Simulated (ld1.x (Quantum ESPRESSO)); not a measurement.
**Terbium: generating and testing a PAW potential**

Aim: build the potential from the settings below, then test how well it stands in for the atom: other configurations, scattering, ghost states and the plane-wave cutoff that it needs.

Program: ld1.x (Quantum ESPRESSO) 7.5. Reference atom: PBEsol, scalar-relativistic, spherical and spin-unpolarised. All values are calculated.

## Step 1: Settings

The settings as typed:

* element: terbium (Tb, Z = 65)
* type: PAW
* frozen core: [Kr] 4d10
* valence charge: 19
* reference configuration: 4f9 5s2 5p6 5d0 6s2 6p0
* partial waves: 5s (bound): rcut 1.80, rcutus 2.35 bohr; 6s (bound): rcut 1.80, rcutus 2.35 bohr; 5p (bound): rcut 2.10, rcutus 3.96 bohr; 6p (bound, empty): rcut 2.10, rcutus 3.96 bohr; 5d (bound, empty): rcut 2.85, rcutus 3.95 bohr; 5d channel at 4.2 Ry: rcut 2.85, rcutus 3.95 bohr; 4f (bound): rcut 1.30, rcutus 1.55 bohr; 4f channel at 1.2 Ry: rcut 1.30, rcutus 1.55 bohr
* local potential: all-electron potential smoothed inside 3.45 bohr (lloc = -1)
* core correction: Bessel-smoothed model core, default radius (core density twice the valence density)
* augmentation charge: GAUSS, radius 1.00 bohr

An earlier all-electron run gives the scale for the radii.

All-electron outer shells of the reference configuration (PBEsol, scalar-relativistic, ld1.x):

```json
{"shell": "4p", "level (eV)": "-280.06", "outermost node (bohr)": "0.28", "outermost maximum (bohr)": "0.53"}
{"shell": "4d", "level (eV)": "-146.80", "outermost node (bohr)": "0.26", "outermost maximum (bohr)": "0.55"}
{"shell": "5s", "level (eV)": "-47.52", "outermost node (bohr)": "0.64", "outermost maximum (bohr)": "1.18"}
{"shell": "5p", "level (eV)": "-24.85", "outermost node (bohr)": "0.69", "outermost maximum (bohr)": "1.35"}
{"shell": "6s", "level (eV)": "-3.72", "outermost node (bohr)": "1.60", "outermost maximum (bohr)": "3.49"}
{"shell": "4f", "level (eV)": "-3.07", "outermost node (bohr)": "–", "outermost maximum (bohr)": "0.56"}
{"shell": "5d", "level (eV)": "-1.32", "outermost node (bohr)": "0.78", "outermost maximum (bohr)": "2.12"}
{"shell": "6p", "level (eV)": "-1.15", "outermost node (bohr)": "1.96", "outermost maximum (bohr)": "4.83"}
```

## Step 2: Generation

Tb.in reads:

```
 &input
   title='Tb', zed=65., rel=1, dft='PBESOL', iswitch=3,
   config='[Xe] 4f9 5d0 6s2 6p0',
   nld=4, rlderiv=4.30, eminld=-5.0, emaxld=5.0, deld=0.02
 /
 &inputp
   pseudotype=3, lpaw=.true., tm=.true., lloc=-1, rcloc=3.45,
   nlcc=.true., new_core_ps=.true.,
   which_augfun='GAUSS', rmatch_augfun=1.00,
   file_pseudopw='Tb.UPF', file_wfcaegen='ae.wfc', file_wfcncgen='nc.wfc', file_beta='beta', file_chi='chi', file_wfcusgen='us.wfc'
 /
8
5S  1  0   2.00   0.00  1.80  2.35  0.0
6S  2  0   2.00   0.00  1.80  2.35  0.0
5P  2  1   6.00   0.00  2.10  3.96  0.0
6P  3  1   0.00   0.00  2.10  3.96  0.0
5D  3  2   0.00   0.00  2.85  3.95  0.0
5D  3  2   0.00   4.20  2.85  3.95  0.0
4F  4  3   9.00   0.00  1.30  1.55  0.0
4F  4  3   0.00   1.20  1.30  1.55  0.0
 &test
   configts(1)='4f9 5s2 5p6 5d0 6s2 6p0'
 /
```

Launch:

```sh
$ ld1.x < Tb.in > Tb.out
```

The output, Tb.out (without the banner and most projector matrices):

```text
     Program LD1 v.7.5
     --------------------------- All-electron run ----------------------------

     Tb
     scalar relativistic calculation

     atomic number is 65.00
     dft =PBESOL   lsd =0 sic =0 latt =0  beta=0.20 tr2=1.0E-14
     Exchange-correlation= PBESOL
                           (   1   4  10   8   0   0   0)
     mesh =1263 r(mesh) =  99.54529 a.u. xmin = -7.00 dx = 0.01250
     1 Ry =  13.60569312 eV, c = 137.03599908

     n l     nl                  e(Ry)          e(Ha)          e(eV)
     1 0     1S 1( 2.00)     -3810.2350     -1905.1175    -51840.8878
     2 0     2S 1( 2.00)      -631.6364      -315.8182     -8593.8515
     2 1     2P 1( 6.00)      -561.3078      -280.6539     -7636.9822
     3 0     3S 1( 2.00)      -140.0765       -70.0382     -1905.8378
     3 1     3P 1( 6.00)      -118.3920       -59.1960     -1610.8054
     4 0     4S 1( 2.00)       -27.7230       -13.8615      -377.1910
     4 1     4P 1( 6.00)       -20.5838       -10.2919      -280.0573
     3 2     3D 1(10.00)       -90.1344       -45.0672     -1226.3415
     5 0     5S 1( 2.00)        -3.4927        -1.7464       -47.5212
     5 1     5P 1( 6.00)        -1.8267        -0.9134       -24.8539
     4 2     4D 1(10.00)       -10.7896        -5.3948      -146.8005
     4 3     4F 1( 9.00)        -0.2258        -0.1129        -3.0716
     5 2     5D 1( 0.00)        -0.0969        -0.0484        -1.3183
     6 0     6S 1( 2.00)        -0.2736        -0.1368        -3.7225
     6 1     6P 1( 0.00)        -0.0848        -0.0424        -1.1538

     final scf error:  7.7E-15 reached in  30 iterations

     Etot =  -23410.029872 Ry,  -11705.014936 Ha, -318509.682433 eV

     Ekin =   25196.564765 Ry,   12598.282382 Ha,  342816.727942 eV
     Encl =  -57221.323930 Ry,  -28610.661965 Ha, -778535.773482 eV
     Eh   =    9118.586760 Ry,    4559.293380 Ha,  124064.693169 eV
     Exc  =    -503.857466 Ry,    -251.928733 Ha,   -6855.330061 eV

     normalization and overlap integrals

     s(1S/1S) =  1.000000  <r> =   0.0215  <r2> =    0.0006  r(max) =   0.0136
     s(2S/2S) =  1.000000  <r> =   0.0915  <r2> =    0.0099  r(max) =   0.0772
     s(2P/2P) =  1.000000  <r> =   0.0809  <r2> =    0.0080  r(max) =   0.0632
     s(3S/3S) =  1.000000  <r> =   0.2395  <r2> =    0.0655  r(max) =   0.2205
     s(3P/3P) =  1.000000  <r> =   0.2382  <r2> =    0.0657  r(max) =   0.2150
     s(4S/4S) =  1.000000  <r> =   0.5416  <r2> =    0.3311  r(max) =   0.5031
     s(4P/4P) =  1.000000  <r> =   0.5738  <r2> =    0.3746  r(max) =   0.5289
     s(3D/3D) =  1.000000  <r> =   0.2166  <r2> =    0.0551  r(max) =   0.1761
     s(5S/5S) =  1.000000  <r> =   1.3263  <r2> =    1.9821  r(max) =   1.1772
     s(5P/5P) =  1.000000  <r> =   1.5733  <r2> =    2.8235  r(max) =   1.3507
     s(4D/4D) =  1.000000  <r> =   0.6239  <r2> =    0.4521  r(max) =   0.5491
     s(4F/4F) =  1.000000  <r> =   0.9100  <r2> =    1.1640  r(max) =   0.5561
     s(5D/5D) =  1.000000  <r> =   3.4268  <r2> =   15.0841  r(max) =   2.1183
     s(6S/6S) =  1.000000  <r> =   4.1444  <r2> =   19.5540  r(max) =   3.4925
     s(6P/6P) =  1.000000  <r> =   5.9048  <r2> =   40.3329  r(max) =   4.8337

     ------------------------ End of All-electron run ------------------------

     --------------------- Generating PAW atomic setup --------------------

      Generating local potential from pseudized AE potential:
      Matching radius rcloc =   3.4500

      Local pseudo, rcloc= 3.492 Estimated cut-off energy=     1.95 Ry

      Computing core charge for nlcc:

       r > 0.79 : true rho core
      Core charge pseudized with two Bessel functions
      Integrated core pseudo-charge :  26.66
      Wfc-us  5S rcutus= 2.341  Estimated cut-off energy=    10.29 Ry
      Wfc-us  6S rcutus= 2.341  Estimated cut-off energy=    20.92 Ry
      Wfc-us  5P rcutus= 3.958  Estimated cut-off energy=     5.85 Ry
      Wfc-us  6P rcutus= 3.958  Estimated cut-off energy=     4.57 Ry
      Wfc-us  5D rcutus= 3.958  Estimated cut-off energy=     7.32 Ry
      Wfc-us  5D rcutus= 3.958  Estimated cut-off energy=    13.85 Ry
      Wfc-us  4F rcutus= 1.569  Estimated cut-off energy=    64.75 Ry
      Wfc-us  4F rcutus= 1.569  Estimated cut-off energy=   108.72 Ry

     Required augmentation: GAUSS   radius:    1.000000
     Message from routine us2paw:
     GAUSS augmentation functions are ususally harder than BESSEL; use BESSEL instead unless you have discontinuity in local potential

     Estimated PAW energy = -720.627403 Ryd

     The PAW screened D coefficients
    -2.72298    -0.42547     0.00000     0.00000     0.00000     0.00000
     0.00000     0.00000
    -0.42547    -0.51568     0.00000     0.00000     0.00000     0.00000
     0.00000     0.00000
     0.00000     0.00000    -1.80613    -0.09657     0.00000     0.00000
     0.00000     0.00000
     0.00000     0.00000    -0.09657     0.06557     0.00000     0.00000
     0.00000     0.00000
     0.00000     0.00000     0.00000     0.00000    -0.21680     0.09598
     0.00000     0.00000
     0.00000     0.00000     0.00000     0.00000     0.09598     0.52666
     0.00000     0.00000
     0.00000     0.00000     0.00000     0.00000     0.00000     0.00000
    -3.28875    -3.05233
     0.00000     0.00000     0.00000     0.00000     0.00000     0.00000
    -3.05233    -7.73441

     The PAW descreened D coefficients (US)
    -2.57751    -3.78765     0.00000     0.00000     0.00000     0.00000
     0.00000     0.00000
    -3.78765    -2.78267     0.00000     0.00000     0.00000     0.00000
     0.00000     0.00000
     0.00000     0.00000    19.76299     3.37857     0.00000     0.00000
     0.00000     0.00000
     0.00000     0.00000     3.37857    -0.38262     0.00000     0.00000
     0.00000     0.00000
     0.00000     0.00000     0.00000     0.00000     6.80315     1.65499
     0.00000     0.00000
     0.00000     0.00000     0.00000     0.00000     1.65499     2.88857
     0.00000     0.00000
     0.00000     0.00000     0.00000     0.00000     0.00000     0.00000
     7.99898     1.27734
     0.00000     0.00000     0.00000     0.00000     0.00000     0.00000
     1.27734    -7.11967

     ------------------- End of pseudopotential generation -------------------

     [... the all-electron block is printed once more ...]


     Computing logarithmic derivative in   4.29256

       Warning: n=3, l=1 expected 1 nodes, found 0
       Setting wfc to zero for this iteration
       (This warning will only be printed once per wavefunction)

       Zero norm: self consistency problem; state:  6 (l=  1, j=0.0)
     Computing logarithmic derivative in   4.29256
     Computing the partial wave expansion
     R is outside the sphere for l=    0 j= 0.00
     R is outside the sphere for l=    0 j= 0.00
     R is outside the sphere for l=    1 j= 0.00
     R is outside the sphere for l=    1 j= 0.00
     R is outside the sphere for l=    2 j= 0.00
     R is outside the sphere for l=    2 j= 0.00
     R is outside the sphere for l=    3 j= 0.00
     R is outside the sphere for l=    3 j= 0.00

     ---------------------- Testing the pseudopotential ----------------------

     Tb
     scalar relativistic calculation

     atomic number is 65.00   valence charge is 19.00
     dft = SLA  PW   PSX  PSC   lsd =0 sic =0 latt =0  beta=0.20 tr2=1.0E-14
     mesh =1263 r(mesh) =  99.54529 xmin = -7.00 dx = 0.01250

     n l     nl             e AE (Ry)        e PS (Ry)    De AE-PS (Ry)
     4 3     4F   1( 9.00)       -0.22576       -0.22584        0.00009
     1 0     5S   1( 2.00)       -3.49275       -3.49284        0.00009
     2 1     5P   1( 6.00)       -1.82673       -1.82676        0.00003
     3 2     5D   1( 0.00)       -0.09690       -0.09692        0.00003
     2 0     6S   1( 2.00)       -0.27360       -0.27363        0.00004
     3 1     6P   1( 0.00)       -0.08480       -0.08480        0.00000

     eps = 7.1E-15  iter = 13

     Etot =  -23410.029872 Ry,  -11705.014936 Ha, -318509.682433 eV
     Etotps =  -720.627421 Ry,    -360.313710 Ha,   -9804.635541 eV

     Ekin =     493.462809 Ry,     246.731404 Ha,    6713.903543 eV
     Encl =    -954.767452 Ry,    -477.383726 Ha,  -12990.272951 eV
     Ehrt =     244.534590 Ry,     122.267295 Ha,    3327.062592 eV
     Ecxc =    -503.857368 Ry,    -251.928684 Ha,   -6855.328724 eV
     (Ecc =    -100.457825 Ry,     -50.228913 Ha,   -1366.798341 eV)

     ---------------------- End of pseudopotential test ----------------------
```

Wall time 1.8 s (1 thread of Neoverse-V1, shared host). This counts the later configuration tests of the new file too.

All-electron and pseudo partial waves u(r) = r·R(r), from the program's wave files:

```tsv
r (bohr)	6p AE	6p PS
0.198	-0.0618	0.0014
0.396	0.0929	0.0056
0.594	0.0511	0.0127
0.792	-0.0703	0.0227
0.990	-0.1531	0.0357
1.188	-0.1787	0.0517
1.386	-0.1605	0.0707
1.584	-0.1153	0.0926
1.782	-0.0562	0.1172
1.980	0.0079	0.1443
2.178	0.0718	0.1734
2.376	0.1323	0.2041
2.574	0.1878	0.2358
2.772	0.2379	0.2678
2.970	0.2822	0.2993
3.168	0.3209	0.3295
3.366	0.3542	0.3577
3.564	0.3821	0.3831
3.762	0.4051	0.4052
3.960	0.4232	0.4232
4.158	0.4368	0.4368
4.356	0.4464	0.4464
4.554	0.4522	0.4522
4.752	0.4546	0.4546
4.950	0.4540	0.4540
5.148	0.4507	0.4507
```

## Step 3: Transferability test

Tb.test.in reads:

```
 &input
   title='Tb', zed=65., rel=1, dft='PBESOL', iswitch=2,
   config='[Xe] 4f9 5d0 6s2 6p0'
 /
 &test
   file_pseudo='Tb.UPF', nconf=8,
   configts(1)='4f9 5s2 5p6 5d0 6s2 6p0',
   configts(2)='4f9 5s2 5p6 5d0 6s1 6p0',
   configts(3)='4f9 5s2 5p6 5d0 6s0 6p0',
   configts(4)='4f8 5s2 5p6 5d0 6s0 6p0',
   configts(5)='4f8 5s2 5p6 5d1 6s2 6p0',
   configts(6)='4f9 5s1 5p6 5d0 6s2 6p0',
   configts(7)='4f9 5s2 5p6 5d0 6s0 6p2',
   configts(8)='4f8 5s2 5p6 5d0 6s2 6p0'
 /
```

Launch:

```sh
$ ld1.x < Tb.test.in > Tb.test.out
```

Tb.test.out, the pseudopotential blocks, each with the warnings that came before it:

```text
     Warning: n=3, l=1 expected 1 nodes, found 0
     ---------------------- Testing the pseudopotential ----------------------

     Tb
     scalar relativistic calculation

     atomic number is 65.00   valence charge is 19.00
     dft =SLA  PW   PSX  PSC   lsd =0 sic =0 latt =0  beta=0.20 tr2=1.0E-14
     mesh =1263 r(mesh) =  99.54529 xmin = -7.00 dx = 0.01250

     n l     nl             e AE (Ry)        e PS (Ry)    De AE-PS (Ry)
     4 3     4F   1( 9.00)       -0.22576       -0.22584        0.00009
     1 0     5S   1( 2.00)       -3.49275       -3.49284        0.00009
     2 1     5P   1( 6.00)       -1.82673       -1.82676        0.00003
     3 2     5D   1( 0.00)       -0.09690       -0.09692        0.00003
     2 0     6S   1( 2.00)       -0.27360       -0.27363        0.00004
     3 1     6P   1( 0.00)       -0.08480       -0.08480        0.00000

     eps = 7.4E-16  iter = 15

     Etot =  -23410.029872 Ry,  -11705.014936 Ha, -318509.682433 eV
     Etotps =  -720.627417 Ry,    -360.313709 Ha,   -9804.635497 eV

     Ekin =     493.462814 Ry,     246.731407 Ha,    6713.903609 eV
     Encl =    -954.767453 Ry,    -477.383726 Ha,  -12990.272965 eV
     Ehrt =     244.534590 Ry,     122.267295 Ha,    3327.062583 eV
     Ecxc =    -503.857368 Ry,    -251.928684 Ha,   -6855.328725 eV
     (Ecc =    -100.457825 Ry,     -50.228913 Ha,   -1366.798341 eV)

     ---------------------- End of pseudopotential test ----------------------
```

7 tests gave no usable energy difference (4f9 5s2 5p6 5d0 6s1 6p0; 4f9 5s2 5p6 5d0 6s0 6p0; 4f8 5s2 5p6 5d0 6s0 6p0; 4f8 5s2 5p6 5d1 6s2 6p0; others); the test run stopped with "negative rho".

## Step 4: Scattering by logarithmic derivatives

Taken from the files of the generation run. The phase is arctan(r·u′/u) with u = r·R, unwrapped, with energies in Ry. A pole is an energy at which the radial function vanishes at the test radius. The pseudo phase is shifted by a multiple of π to meet the all-electron one at the reference energy. Levels narrower than the energy grid can be missing from the poles. The last column is the largest difference on the grid between −1 and +1 Ry.

| channel | radius (bohr) | reference (Ry) | poles AE | poles PS | window around the reference with phases within 0.05 rad (Ry) | largest difference near zero (rad) |
| --- | --- | --- | --- | --- | --- | --- |
| s | 4.29 | -0.27 | -3.49, 0.30, 3.43 | -3.49, 0.30, 3.43 | the whole range | 0.001 |
| p | 4.29 | -0.08 | -1.83, 0.95, 4.30 | -1.83, 1.23, 4.17 | below 1.0 | 0.050 |
| d | 4.29 | -0.10 | 0.10, 2.22 | 0.15, 3.12 | -0.2 to 0.1 | 1.437 |
| f | 4.29 | -0.23 | -0.23, 1.66, 4.26 | -0.23, 1.66, 4.53 | below 2.5 | 0.002 |

Phases (rad) along the scan:

```tsv
E (Ry)	d AE	d PS	p AE	p PS
-5.00	1.466	1.467	1.463	1.465
-4.48	1.460	1.461	1.457	1.459
-3.96	1.453	1.454	1.449	1.451
-3.44	1.444	1.446	1.439	1.442
-2.92	1.433	1.436	1.426	1.429
-2.40	1.418	1.423	1.408	1.412
-1.88	1.398	1.404	1.344	1.350
-1.36	1.365	1.376	-1.789	-1.783
-0.84	1.300	1.321	-1.870	-1.863
-0.32	0.998	1.046	-2.145	-2.140
0.20	-1.672	-1.605	-4.114	-4.087
0.72	-2.170	-1.785	-4.642	-4.603
1.24	-4.266	-1.982	-4.780	-4.714
1.76	-4.614	-2.875	-4.919	-4.775
2.28	-4.721	-4.333	-5.500	-4.830
2.80	-4.804	-4.614	-7.493	-4.915
3.32	-4.947	-4.779	-7.733	-5.324
3.84	-6.109	-5.667	-7.811	-7.700
4.36	-7.611	-7.606	-7.859	-7.904
4.88	-7.760	-7.740	-7.901	-8.028
```

## Step 5: Cutoff and ghost test in a Bessel basis

A separate test, outside the generator: the pseudo-atom's Hamiltonian at the reference potential is diagonalised in spherical Bessel functions j_l(qr) that vanish at 20 bohr, with q² up to the cutoff.

All-electron valence levels (Ry): 5s -3.4928, 6s -0.2736, 5p -1.8267, 6p -0.0848, 5d -0.0969, 4f -0.2258. The lowest levels of each channel (Ry) by cutoff; the last column sums, over occupied levels, occupation times the distance from the level at 400 Ry. A positive value at high cutoff is not a bound level.

```tsv
cutoff (Ry)	s #1	s #2	p #1	p #2	d #1	f #1	Σ f·Δε (mRy)
8	-3.4866	-0.2404	-1.8267	-0.0848	-0.0968	0.0957	2972.7
15	-3.4924	-0.2708	-1.8267	-0.0848	-0.0969	0.0957	2899.4
21	-3.4927	-0.2735	-1.8267	-0.0848	-0.0969	0.0952	2889.4
35	-3.4927	-0.2736	-1.8267	-0.0848	-0.0969	-0.1783	427.7
50	-3.4928	-0.2736	-1.8267	-0.0848	-0.0969	-0.2224	30.4
60	-3.4928	-0.2736	-1.8267	-0.0848	-0.0969	-0.2249	8.1
70	-3.4928	-0.2736	-1.8267	-0.0848	-0.0969	-0.2250	7.1
90	-3.4928	-0.2736	-1.8267	-0.0848	-0.0969	-0.2256	1.2
100	-3.4928	-0.2736	-1.8267	-0.0848	-0.0969	-0.2257	0.9
120	-3.4928	-0.2736	-1.8267	-0.0848	-0.0969	-0.2257	0.5
400	-3.4928	-0.2736	-1.8267	-0.0848	-0.0969	-0.2258	0.0
```

The sum stays within 10 mRy from 60 Ry and within 1 mRy from 100 Ry. The sum leaves out empty levels, which can need more. Ghost test: no level below the all-electron spectrum of its channel (s, p, d, f tested).

## Step 6: Summary of results

| quantity | value |
| --- | --- |
| cutoffs for 10 and 1 mRy, occupied levels | 60 Ry and 100 Ry |
| bound ghosts | none found |
| configuration tests | no usable energy difference |
| largest phase difference near zero energy, channels read | 1.437 rad |
| lowest eigenvalue of the overlap (Bessel basis) | 0.135 (s) |

The test run broke off, so later configurations gave nothing; no test gave an energy difference. It counts as of middling hardness, with 60 Ry needed at the looser tolerance. The slowest occupied level is 4f: taken alone it needs 60 Ry to come within 1 mRy, against 18 Ry for 6s. The Bessel-basis test finds no level below the valence levels. Near zero energy the largest phase difference among the channels read is 1.44 rad, in the d channel.
